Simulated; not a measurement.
# Au4I: from a guess to a relaxed structure

Aim: relax a trial structure of Au4I and see where it ends.

Computed with an electronic-structure code (DFT PBE, scalar-relativistic, plane waves, PAW, unless a step's input says otherwise).

## Step 1: The system as given

Symmetry: P-43m, No. 215, cubic system. Conventional cell: a = 6.066 Å, b = 6.066 Å, c = 6.066 Å, α = 90.00°, β = 90.00°, γ = 90.00°. Au (site symmetry 3m) is surrounded by 1 I at 2.63 Å. I (site symmetry -43m) has 4 Au at 2.63 Å as nearest neighbours.

As a file:

```
Au I
1.0
     6.06645    0.00000    0.00000
     0.00000    6.06645    0.00000
     0.00000    0.00000    6.06645
Au I
4 1
Direct
  0.25000 0.25000 0.25000
  0.75000 0.75000 0.25000
  0.75000 0.25000 0.75000
  0.25000 0.75000 0.75000
  0.00000 0.00000 0.00000
```

A structure generator made this guess: ordered vacancies on the anion sites of cuprite (P-43m, No. 215). Its size is a rough estimate.

## Step 2: A first look at the guess

input.yaml reads:

```yaml
crystal:
  lattice:
    - [6.06644892, 0.0, 0.0]
    - [0.0, 6.06644892, 0.0]
    - [0.0, 0.0, 6.06644892]
  atoms:
    - { symbol: Au, position: [0.25, 0.25, 0.25] }
    - { symbol: Au, position: [0.75, 0.75, 0.25] }
    - { symbol: Au, position: [0.75, 0.25, 0.75] }
    - { symbol: Au, position: [0.25, 0.75, 0.75] }
    - { symbol: I, position: [0.0, 0.0, 0.0] }
basis:
  ecutwfc: 420
kpoints:
  mp_grid: { grid: [4, 4, 4] }
hamiltonian:
  xc: pbe
scf:
  occupations: { method: gaussian, width: 0.1 }
  lower_state_search: "off"
output:
  forces: true
  stress: true
  eigenvalues: true
```

Started as:

```
> dft run input.yaml --threads 1 --pin off --max-ram 2048MiB --backend cpu --events-out ev --progress --plain --runs-dir out
```

The program printed, shortened:

```text
[...]
SCF converged after 6 iterations
Free energy (F): -60103.526364 eV
[...]
E sigma→0 (E₀):  -60103.521277 eV
Entropy (-TS):   -0.010174 eV (-2.035 meV/atom)
Fermi energy:    4.970098 eV
[...]
--- Forces (eV/Å), atoms counted from 1 ---
  atom   1  Au     0.41196401     0.41196401     0.41196401
  atom   2  Au    -0.41196401    -0.41196401     0.41196401
  atom   3  Au    -0.41196401     0.41196401    -0.41196401
  atom   4  Au     0.41196401    -0.41196401    -0.41196401
  atom   5  I      0.00000000    -0.00000000    -0.00000000
[...]
--- Stress (GPa, compression-positive) ---
       -2.090122      -0.000000      -0.000000
       -0.000000      -2.090122      -0.000000
        0.000000      -0.000000      -2.090122
  P = ⅓ Tr σ = -2.0901 GPa (-20.901 kbar)
--- Band table (eV; the first three rows and the last of 10) ---
[...]
```

Run time: 9.9 s. Hardware: 1 thread of Arm Neoverse V1, shared host; peak memory 0.43 GiB.

From the probe: pressure -2.1 GPa, largest force 0.71 eV/Å, gap on this mesh none (metal). A cheap, loose relaxation comes first.

## Step 3: Coarse relaxation

input.yaml, as its differences from that of step 2:

```diff
@@ -24 +24,6 @@
   eigenvalues: true
+relax:
+  adjacent_minimum: "off"
+  f_tol: 0.04
+  max_steps: 70
+  cell: { stress_tol: 0.4 }
```

Started as:

```
> dft run input.yaml --threads 1 --pin off --max-ram 2048MiB --backend cpu --events-out ev --progress --plain --runs-dir out
```

The program printed:

```text
Warning: RAYON_NUM_THREADS=1 ignored (pool sized by the plan → 1); use --threads N
Engine: dft, aarch64-unknown-linux-gnu
Pseudopotentials: kind: paw
Pseudopotential: Au, paw, valence charge 19, recommended cutoff 420 eV (normal), Au.paw
Pseudopotential: I, paw, valence charge 17, recommended cutoff 420 eV (normal), I.paw
Functional definition: PBE
  parameter kappa = 0.804
  parameter beta = 0.06672455060314922
  exchange = pbe_x(kappa = kappa, mu = beta*pi^2/3)
  correlation = pbe_c(beta = beta)
Crystal: 5 atoms, lattice volume = 223.256 Å³
Basis set: ecut = 420 eV, 4385 PW (Γ), exchange–correlation on 90×90×90 points (8 copies of the dense FFT grid, shifted against one another)
Bands: 56, of which v1, the nominal top of the filled ones, is band 47 counted from 1 (46 counted from 0)
Symmetry: 24 space group operations
Space group: P-43m (ITA 215), of the structure as read, at distance tolerance 6.1e-5 Å
k-points: 10 of 64 (time reversal used)
Non-local potential: Au, projectors of the file, l = 0: 3, l = 1: 2, l = 2: 2, l = 3: 1
Non-local potential: I, projectors of the file, l = 0: 2, l = 1: 2, l = 2: 2, l = 3: 2
PAW form: soft (Blöchl's): semilocal exchange-correlation on the pseudo side does not see the compensation charge
PAW one-centre angular grid: Au, 590 points (default); XC on 64 Gauss nodes
PAW one-centre angular grid: I, 590 points (default); XC on 64 Gauss nodes
Initial density: superposition of atomic densities (neutral atoms: chi_scale 0, normalization atom), corrected by the library's trained network
Initial wavefunctions: pseudopotential atomic-orbital guess
Functional: x = pbe(κ = 0.804, μ = 0.2195149727645171), c = pbe(β = 0.06672455060314922)
SCF iter   1: F=—  HF=-60103.520834 eV  |F-HF|=—  |Δ(HF+E_count)|=         —  Δρ=1.34e-3  dr2=2.84e-3  ethr=1.77e-3  ⟨swp⟩=8.1  Hψ=2400  notcnv=0  defer=5
preconditioner: auto → LDOS  [insulator: Δε(μ)=0.163 eV  Ē_g=6.996 eV  σ=0.100 eV  W_gap=0.72  n_scr=56 (ndim 8)  ℏωp=17.7 eV  f_vac=0.244  D(μ)=2.03/eV (n_scr^D=6)  ε∞_Penn≈7.4  β→1.0]
SCF iter   2: F=—  HF=-60103.527376 eV  |F-HF|=—  |Δ(HF+E_count)|=   6.54e-3  Δρ=8.89e-4  dr2=3.63e-3  ethr=3.06e-6  ⟨swp⟩=3.0  Hψ=1294  notcnv=0  defer=9
SCF iter   3: F=—  HF=-60103.526472 eV  |F-HF|=—  |Δ(HF+E_count)|=   9.04e-4  Δρ=2.74e-4  dr2=1.26e-4  ethr=3.06e-6  ⟨swp⟩=2.0  Hψ=772  notcnv=0  defer=9
SCF iter   4: F=—  HF=-60103.526477 eV  |F-HF|=—  |Δ(HF+E_count)|=   5.43e-6  Δρ=1.18e-4  dr2=3.15e-5  ethr=1.36e-7  ⟨swp⟩=2.2  Hψ=960  notcnv=0  defer=9
SCF iter   5: F=—  HF=-60103.526365 eV  |F-HF|=—  |Δ(HF+E_count)|=   1.12e-4  Δρ=3.70e-5  dr2=3.56e-6  ethr=3.39e-8  ⟨swp⟩=3.0  Hψ=1198  notcnv=0  defer=9
SCF iter   6: F=-60103.526364 eV  HF=-60103.526364 eV  |F-HF|=3.07e-8  |Δ(HF+E_count)|=   8.54e-7  Δρ=7.24e-6  dr2=7.72e-8  ethr=1.08e-10  ⟨swp⟩=10.1  Hψ=3126  notcnv=0
SCF 1 converged in 6 iterations: F = -60103.526364 eV  dr2 = 7.72e-8
relax step   1: F+E_penalty+E_count = -60103.52636442 eV  Δ(F+E_penalty+E_count) = +0.000e0 eV  max|allowed force component| = 4.120e-1 eV/Å  Δτ_max = 0.0000 Å  P = -2.090 GPa  Ω = 223.256 Å³  (6 SCF iters, dr2 threshold 1.00e-7 eV, accepted)
Crystal: 5 atoms, lattice volume = 192.682 Å³
Basis set: ecut = 420 eV, 3791 PW (Γ), exchange–correlation on 90×90×90 points (8 copies of the dense FFT grid, shifted against one another)
Initial density: handed on by an earlier stage of this run
Initial wavefunctions: those handed on with the density
iter 1 solved again at ethr=6.93e-5 eV; its pass at ethr=3.10e-3 eV (dr2=6.45e-2 eV) is discarded
SCF iter   1: F=—  HF=-60104.724489 eV  |F-HF|=—  |Δ(HF+E_count)|=         —  Δρ=7.46e-3  dr2=6.49e-2  ethr=6.93e-5  ⟨swp⟩=1.8  Hψ=3143  notcnv=0
preconditioner: auto → LDOS  [metal: Δε(μ)=0.069 eV  Ē_g=7.166 eV  σ=0.100 eV  W_gap=0.37  n_scr=32 (ndim 8)  ℏωp=19.1 eV  f_vac=0.156  D(μ)=3.97/eV (n_scr^D=26)  β→1.0]
SCF iter   2: F=—  HF=-60104.723453 eV  |F-HF|=—  |Δ(HF+E_count)|=   1.04e-3  Δρ=3.15e-3  dr2=1.76e-2  ethr=6.93e-5  ⟨swp⟩=2.1  Hψ=1072  notcnv=0
SCF iter   3: F=—  HF=-60104.719201 eV  |F-HF|=—  |Δ(HF+E_count)|=   4.25e-3  Δρ=1.00e-3  dr2=4.46e-3  ethr=1.89e-5  ⟨swp⟩=2.0  Hψ=987  notcnv=0
SCF iter   4: F=—  HF=-60104.718482 eV  |F-HF|=—  |Δ(HF+E_count)|=   7.19e-4  Δρ=4.85e-4  dr2=5.00e-4  ethr=4.80e-6  ⟨swp⟩=2.0  Hψ=778  notcnv=0
SCF iter   5: F=—  HF=-60104.718472 eV  |F-HF|=—  |Δ(HF+E_count)|=   1.02e-5  Δρ=1.54e-4  dr2=6.61e-5  ethr=5.38e-7  ⟨swp⟩=2.1  Hψ=804  notcnv=0
SCF iter   6: F=—  HF=-60104.718412 eV  |F-HF|=—  |Δ(HF+E_count)|=   6.07e-5  Δρ=3.91e-5  dr2=3.21e-6  ethr=7.11e-8  ⟨swp⟩=2.4  Hψ=919  notcnv=0
SCF iter   7: F=-60104.718411 eV  HF=-60104.718411 eV  |F-HF|=1.44e-7  |Δ(HF+E_count)|=   3.12e-7  Δρ=7.87e-6  dr2=2.46e-7  ethr=5.38e-10  ⟨swp⟩=8.4  Hψ=2538  notcnv=0
SCF 2 converged in 7 iterations: F = -60104.718411 eV  dr2 = 2.46e-7
relax step   2: F+E_penalty+E_count = -60104.71841106 eV  Δ(F+E_penalty+E_count) = -1.192e0 eV  max|allowed force component| = 5.270e-1 eV/Å  Δτ_max = 0.1874 Å  P = -4.392 GPa  Ω = 192.682 Å³  energy of the carried Pulay correction = +4.233e-3 eV  (7 SCF iters, dr2 threshold 5.00e-7 eV, accepted)
Crystal: 5 atoms, lattice volume = 165.195 Å³
Basis set: ecut = 420 eV, 3239 PW (Γ), exchange–correlation on 90×90×90 points (8 copies of the dense FFT grid, shifted against one another)
iter 1 solved again at ethr=1.03e-4 eV; its pass at ethr=3.10e-3 eV (dr2=9.55e-2 eV) is discarded
SCF iter   1: F=—  HF=-60106.466262 eV  |F-HF|=—  |Δ(HF+E_count)|=         —  Δρ=8.56e-3  dr2=9.74e-2  ethr=1.03e-4  ⟨swp⟩=1.4  Hψ=2902  notcnv=0
preconditioner: auto → LDOS  [metal: Δε(μ)=0.019 eV  Ē_g=7.511 eV  σ=0.100 eV  W_gap=0.11  n_scr=32 (ndim 8)  ℏωp=20.6 eV  f_vac=0.081  D(μ)=5.28/eV (n_scr^D=32)  β→1.0]
SCF iter   2: F=—  HF=-60106.457119 eV  |F-HF|=—  |Δ(HF+E_count)|=   9.14e-3  Δρ=4.72e-3  dr2=3.44e-2  ethr=1.03e-4  ⟨swp⟩=2.0  Hψ=1080  notcnv=0
SCF iter   3: F=—  HF=-60106.451133 eV  |F-HF|=—  |Δ(HF+E_count)|=   5.99e-3  Δρ=1.42e-3  dr2=6.42e-3  ethr=3.70e-5  ⟨swp⟩=2.0  Hψ=1026  notcnv=0
SCF iter   4: F=—  HF=-60106.449988 eV  |F-HF|=—  |Δ(HF+E_count)|=   1.14e-3  Δρ=4.82e-4  dr2=6.75e-4  ethr=6.90e-6  ⟨swp⟩=2.0  Hψ=782  notcnv=0
SCF iter   5: F=—  HF=-60106.449941 eV  |F-HF|=—  |Δ(HF+E_count)|=   4.76e-5  Δρ=2.03e-4  dr2=9.00e-5  ethr=7.26e-7  ⟨swp⟩=2.0  Hψ=798  notcnv=0
SCF iter   6: F=—  HF=-60106.449896 eV  |F-HF|=—  |Δ(HF+E_count)|=   4.52e-5  Δρ=5.81e-5  dr2=1.08e-5  ethr=9.68e-8  ⟨swp⟩=2.2  Hψ=889  notcnv=0
SCF iter   7: F=—  HF=-60106.449894 eV  |F-HF|=—  |Δ(HF+E_count)|=   1.19e-6  Δρ=1.59e-5  dr2=1.31e-6  ethr=1.16e-8  ⟨swp⟩=2.2  Hψ=797  notcnv=0
SCF iter   8: F=-60106.449894 eV  HF=-60106.449894 eV  |F-HF|=1.61e-8  |Δ(HF+E_count)|=   2.73e-7  Δρ=5.61e-6  dr2=4.02e-8  ethr=5.38e-10  ⟨swp⟩=7.8  Hψ=2491  notcnv=0
SCF 3 converged in 8 iterations: F = -60106.449894 eV  dr2 = 4.02e-8
relax step   3: F+E_penalty+E_count = -60106.44989410 eV  Δ(F+E_penalty+E_count) = -1.731e0 eV  max|allowed force component| = 7.603e-1 eV/Å  Δτ_max = 0.1905 Å  P = -6.419 GPa  Ω = 165.195 Å³  energy of the carried Pulay correction = +8.609e-3 eV  (8 SCF iters, dr2 threshold 5.00e-7 eV, accepted)
[... 12 lines left out ...]
relax step   4: F+E_penalty+E_count = -60108.11916796 eV  Δ(F+E_penalty+E_count) = -1.669e0 eV  max|allowed force component| = 4.411e-1 eV/Å  Δτ_max = 0.1949 Å  P = -5.378 GPa  Ω = 144.583 Å³  energy of the carried Pulay correction = +1.232e-2 eV  (7 SCF iters, dr2 threshold 5.00e-7 eV, accepted)
[... 13 lines left out ...]
relax step   5: F+E_penalty+E_count = -60107.40289770 eV  Δ(F+E_penalty+E_count) = +7.163e-1 eV  max|allowed force component| = 2.635e0 eV/Å  Δτ_max = 0.1623 Å  P = +11.886 GPa  Ω = 121.638 Å³  energy of the carried Pulay correction = +1.697e-2 eV  (8 SCF iters, dr2 threshold 5.00e-7 eV, rejected (line search))
[... 15 lines left out ...]
relax step   6: F+E_penalty+E_count = -60108.38082547 eV  Δ(F+E_penalty+E_count) = -2.617e-1 eV  max|allowed force component| = 4.199e-1 eV/Å  Δτ_max = 0.0133 Å  P = -2.499 GPa  Ω = 133.073 Å³  energy of the carried Pulay correction = +1.458e-2 eV  (10 SCF iters, accepted)
[... 11 lines left out ...]
relax step   7: F+E_penalty+E_count = -60108.46912442 eV  Δ(F+E_penalty+E_count) = -8.830e-2 eV  max|allowed force component| = 9.146e-2 eV/Å  Δτ_max = 0.0483 Å  P = +0.267 GPa  Ω = 128.461 Å³  energy of the carried Pulay correction = +1.552e-2 eV  (6 SCF iters, dr2 threshold 5.00e-7 eV, accepted)
[... 8 lines left out ...]
relax step   8: F+E_penalty+E_count = -60108.47143518 eV  Δ(F+E_penalty+E_count) = -2.311e-3 eV  max|allowed force component| = 4.261e-3 eV/Å  Δτ_max = 0.0093 Å  P = +0.037 GPa  Ω = 128.451 Å³  energy of the carried Pulay correction = +1.553e-2 eV  (4 SCF iters, dr2 threshold 5.00e-7 eV, accepted)
Basis set: ecut = 420 eV, 2517 PW (Γ), exchange–correlation on 72×72×72 points (8 copies of the dense FFT grid, shifted against one another)
Initial wavefunctions: pseudopotential atomic-orbital guess (no wavefunctions were taken with the density)
iter 1 solved again at ethr=3.41e-7 eV; its pass at ethr=3.10e-3 eV (dr2=3.17e-4 eV) is discarded
SCF iter   1: F=—  HF=-60108.463686 eV  |F-HF|=—  |Δ(HF+E_count)|=         —  Δρ=5.27e-4  dr2=4.61e-5  ethr=3.41e-7  ⟨swp⟩=3.1  Hψ=3733  notcnv=0
preconditioner: auto → Kerker (q_TF=auto, 2.585 Å⁻¹)  [metal: Δε(μ)=0.059 eV  Ē_g=8.756 eV  σ=0.100 eV  W_gap=0.32  n_scr=32 (ndim 8)  ℏωp=23.4 eV  f_vac=0.010  D(μ)=6.17/eV (n_scr^D=56)]
SCF iter   2: F=—  HF=-60108.463764 eV  |F-HF|=—  |Δ(HF+E_count)|=   7.76e-5  Δρ=2.75e-4  dr2=1.17e-5  ethr=4.96e-8  ⟨swp⟩=2.4  Hψ=1036  notcnv=0
SCF iter   3: F=—  HF=-60108.463792 eV  |F-HF|=—  |Δ(HF+E_count)|=   2.84e-5  Δρ=2.87e-5  dr2=1.69e-7  ethr=1.26e-8  ⟨swp⟩=2.0  Hψ=808  notcnv=0
SCF iter   4: F=—  HF=-60108.463762 eV  |F-HF|=—  |Δ(HF+E_count)|=   3.02e-5  Δρ=3.47e-6  dr2=1.18e-8  ethr=1.82e-10  ⟨swp⟩=2.0  Hψ=1030  notcnv=0
SCF iter   5: F=-60108.463762 eV  HF=-60108.463762 eV  |F-HF|=4.37e-11  |Δ(HF+E_count)|=   7.58e-9  Δρ=1.03e-6  dr2=1.82e-9  ethr=3.44e-12  ⟨swp⟩=7.1  Hψ=2216  notcnv=0
SCF 9 converged in 5 iterations: F = -60108.463762 eV  dr2 = 1.82e-9
relax step   9: F+E_penalty+E_count = -60108.46376200 eV  Δ(F+E_penalty+E_count) = +7.673e-3 eV  max|allowed force component| = 3.710e-3 eV/Å  Δτ_max = 0.0000 Å  P = +0.017 GPa  Ω = 128.451 Å³  stress off target by 1.75e-2 GPa  SCF on the basis re-selected at this cell (its energy is not comparable with the rows above)  (5 SCF iters)
basis re-selected at this cell: Δ(F+E_penalty+E_count) = +7.673e-3 eV, ΔP = -0.020 GPa vs the last step (what re-selecting the basis moved, of the pressure what is left beyond the Pulay correction that the steps carried, after the strain that the cell walked since its last selection, with what the two solves' SCF thresholds leave and, on support functions, any second-order correction that the steps lacked; it is no measure of the basis error at this ecutwfc). The dense FFT grid was sized anew with the basis: this SCF ran on 36×36×36 points, the steps before it on 45×45×45, so part of this shift can come from that change (see relax.cell in the input reference). This SCF's stress stands 1.75e-2 GPa from its target on what of the cell is left free (relax.cell.stress_tol is 4.00e-1 GPa) and its largest allowed force component is 3.71e-3 eV/Å (relax.f_tol is 4.00e-2 eV/Å): within both
SCF converged after 5 iterations
Free energy (F): -60108.463762 eV
Harris-Foulkes:  -60108.463762 eV  (|F-HF|=4.37e-11)
Internal energy: -60108.432936 eV  (E = F + TS)
E sigma→0 (E₀):  -60108.448349 eV
Entropy (-TS):   -0.030826 eV (-6.165 meV/atom)
Fermi energy:    12.704260 eV
--- Per-component energies (eV) ---
  E_band       = -1724.847512
  E_kinetic    = 2608.352032
  E_local      = -11588.407557  (includes V_loc(G=0)·N_el)
  E_nonlocal   = 206.822820
  E_hartree    = 5069.141139
  E_xc         = -1036.454536
  E_vxc        = -1224.170612  (∫ρ·V_xc dr)
  E_paw        = -43644.539957  (= ΣΔE_a)
  E_vpaw       = -1865.732228  (= ΣTr[D̂ρ^β])
  E_aug_tail   = 0.005653  (compensation charges beyond the density's cutoff)
  E_ewald      = -11723.352532
  E_smearing   = -0.030826  (= −TS)
  E_closure    = -0.000000  (closes the sum)
  Σ components = -60108.463762   (vs F -60108.463762, Δ=0.00e0)
--- Forces (eV/Å), atoms counted from 1 ---
  atom   1  Au     0.00370985     0.00370985     0.00370985
  atom   2  Au    -0.00370985    -0.00370985     0.00370985
  atom   3  Au    -0.00370985     0.00370985    -0.00370985
  atom   4  Au     0.00370985    -0.00370985    -0.00370985
  atom   5  I     -0.00000000     0.00000000     0.00000000
  max |Σ_I F_I| component: 6.92e-17 eV/Å
--- Stress (GPa, compression-positive) ---
        0.017455      -0.000000      -0.000000
        0.000000       0.017455      -0.000000
       -0.000000      -0.000000       0.017455
  P = ⅓ Tr σ = 0.0175 GPa (0.175 kbar)
--- Band table (eV; the first three rows and the last of 10) ---
  k-point 0: bands = ["-92.6163", "-92.6079", "-92.6079", "-92.6079", "-44.3662", "-44.2343", "-44.2343", "-44.2343", "-44.0060", "-44.0060", "-43.9858", "-43.9858", "-43.9858", "-43.9501", "-43.9501", "-43.9501", "-34.5088", "-34.5088", "-34.5088", "-34.5035", "-34.5035", "-2.3238", "6.0795", "6.0795", "6.0795", "6.2556", "7.1291", "7.6590", "7.6590", "8.1766", "8.1766", "8.1766", "8.7057", "8.7057", "8.7057", "9.1002", "9.1002", "9.6952", "9.6952", "9.6952", "10.0269", "10.0269", "10.0269", "10.4571", "10.4571", "10.4571", "13.7682", "13.7682", "14.7787", "14.7787", "14.7787", "17.1085", "19.9250", "19.9250", "19.9250", "20.0580"]
  k-point 1: bands = ["-92.6162", "-92.6079", "-92.6079", "-92.6079", "-44.3661", "-44.2344", "-44.2344", "-44.2343", "-44.0056", "-44.0042", "-43.9876", "-43.9864", "-43.9864", "-43.9505", "-43.9495", "-43.9495", "-34.5088", "-34.5088", "-34.5088", "-34.5035", "-34.5035", "-2.2794", "5.1507", "6.3002", "6.3002", "7.0137", "7.3614", "7.6751", "7.7925", "7.8772", "7.8772", "8.4420", "8.6810", "8.6810", "8.8299", "8.9495", "9.1284", "9.5699", "9.5699", "9.5748", "9.7263", "10.0414", "10.0414", "10.0804", "10.6153", "10.6153", "12.6627", "14.5205", "14.8872", "14.8872", "15.8780", "18.0032", "18.4296", "18.6326", "18.6326", "20.3365"]
  k-point 2: bands = ["-92.6162", "-92.6079", "-92.6079", "-92.6079", "-44.3660", "-44.2345", "-44.2345", "-44.2344", "-44.0052", "-44.0020", "-43.9899", "-43.9869", "-43.9869", "-43.9509", "-43.9488", "-43.9488", "-34.5088", "-34.5088", "-34.5088", "-34.5035", "-34.5034", "-2.2335", "4.7274", "6.6773", "6.6773", "7.3119", "7.3883", "7.3883", "7.4832", "7.7837", "7.9776", "8.2724", "8.7251", "8.7251", "8.8305", "9.1651", "9.2079", "9.4590", "9.4590", "9.6616", "9.6916", "9.7748", "10.0472", "10.0472", "10.7323", "10.7323", "11.3735", "14.9556", "14.9556", "15.7926", "16.7955", "17.9459", "18.4920", "18.4920", "18.7600", "19.1898"]
  k-point 9: bands = ["-92.6161", "-92.6079", "-92.6079", "-92.6079", "-44.3661", "-44.2347", "-44.2347", "-44.2347", "-43.9991", "-43.9991", "-43.9920", "-43.9920", "-43.9920", "-43.9482", "-43.9482", "-43.9482", "-34.5088", "-34.5088", "-34.5088", "-34.5034", "-34.5034", "-2.1903", "5.9912", "5.9912", "5.9912", "6.3602", "8.0451", "8.0451", "8.0451", "8.0566", "8.0566", "8.2614", "8.2614", "8.2614", "9.1459", "9.1459", "9.1459", "9.7948", "9.7948", "10.0279", "10.0279", "10.0279", "10.1944", "10.2307", "10.2307", "10.2307", "11.4007", "11.4007", "11.4007", "17.2280", "17.2280", "17.2280", "19.3333", "20.9820", "20.9820", "22.8336"]
--- Relaxed structure (8 steps of the walk, 7 accepted, 1 SCFs on fresh bases) ---
  F+E_penalty+E_count = -60108.46376200 eV   max|allowed force component| = 3.710e-3 eV/Å   (the final SCF, on the basis selected at the relaxed cell)
  cell:  # Å, volume = 128.4512 Å³
    - [5.045599388335959, 1.2052108480110748e-33, -4.0605089391101125e-33]
    - [3.7731174405273885e-33, 5.045599388335959, -2.5679729894532255e-34]
    - [-5.087671576116638e-33, -1.2839599359518481e-33, 5.045599388335959]
  atoms:
    - { symbol: Au, position: [0.3069648333290113, 0.3069648333290113, 0.3069648333290113] }
    - { symbol: Au, position: [0.6930351666709889, 0.6930351666709889, 0.3069648333290113] }
    - { symbol: Au, position: [0.6930351666709889, 0.3069648333290113, 0.6930351666709889] }
    - { symbol: Au, position: [0.3069648333290113, 0.6930351666709889, 0.6930351666709889] }
    - { symbol: I, position: [-5.433120179236475e-19, 1.8872943780505658e-18, 1.372577729491321e-18] }
```

Run time: 1.7 min. Hardware: 1 thread of Arm Neoverse V1, shared host; peak memory 0.48 GiB.

The steps of the relaxation:

| step | energy from step 1 (eV/cell) | largest force component (eV/Å) | pressure (GPa) | volume (Å³) |
| --- | --- | --- | --- | --- |
| 1 | 0.0000 | 0.4120 | -2.09 | 223.26 |
| 2 | -1.1920 | 0.5270 | -4.39 | 192.68 |
| 3 | -2.9235 | 0.7603 | -6.42 | 165.19 |
| 4 | -4.5928 | 0.4411 | -5.38 | 144.58 |
| 5 | -3.8765 | 2.6351 | 11.89 | 121.64 |
| 6 | -4.8545 | 0.4199 | -2.50 | 133.07 |
| 7 | -4.9428 | 0.0915 | 0.27 | 128.46 |
| 8 | -4.9451 | 0.0043 | 0.04 | 128.45 |
| 9 | -4.9374 | 0.0037 | 0.02 | 128.45 |

Step 1 is the start. Step 9 repeats the geometry before it on a plane-wave basis chosen anew for that cell, so its energy need not be comparable with the rows above. Step 5 was tried and not accepted.

|  | before | after | change |
| --- | --- | --- | --- |
| a (Å) | 6.066 | 5.046 | -16.8 % |
| b (Å) | 6.066 | 5.046 | -16.8 % |
| c (Å) | 6.066 | 5.046 | -16.8 % |
| volume (Å³/atom) | 44.65 | 25.69 | -42.5 % |
| shortest distance (Å) | 2.627 | 2.683 | +2.1 % |
| space group (0.01 Å) | P-43m | P-43m | same |

Forces and stress were held to the start's 24 operations: a distortion of lower symmetry was not tested.

[end of part 1 of 2]
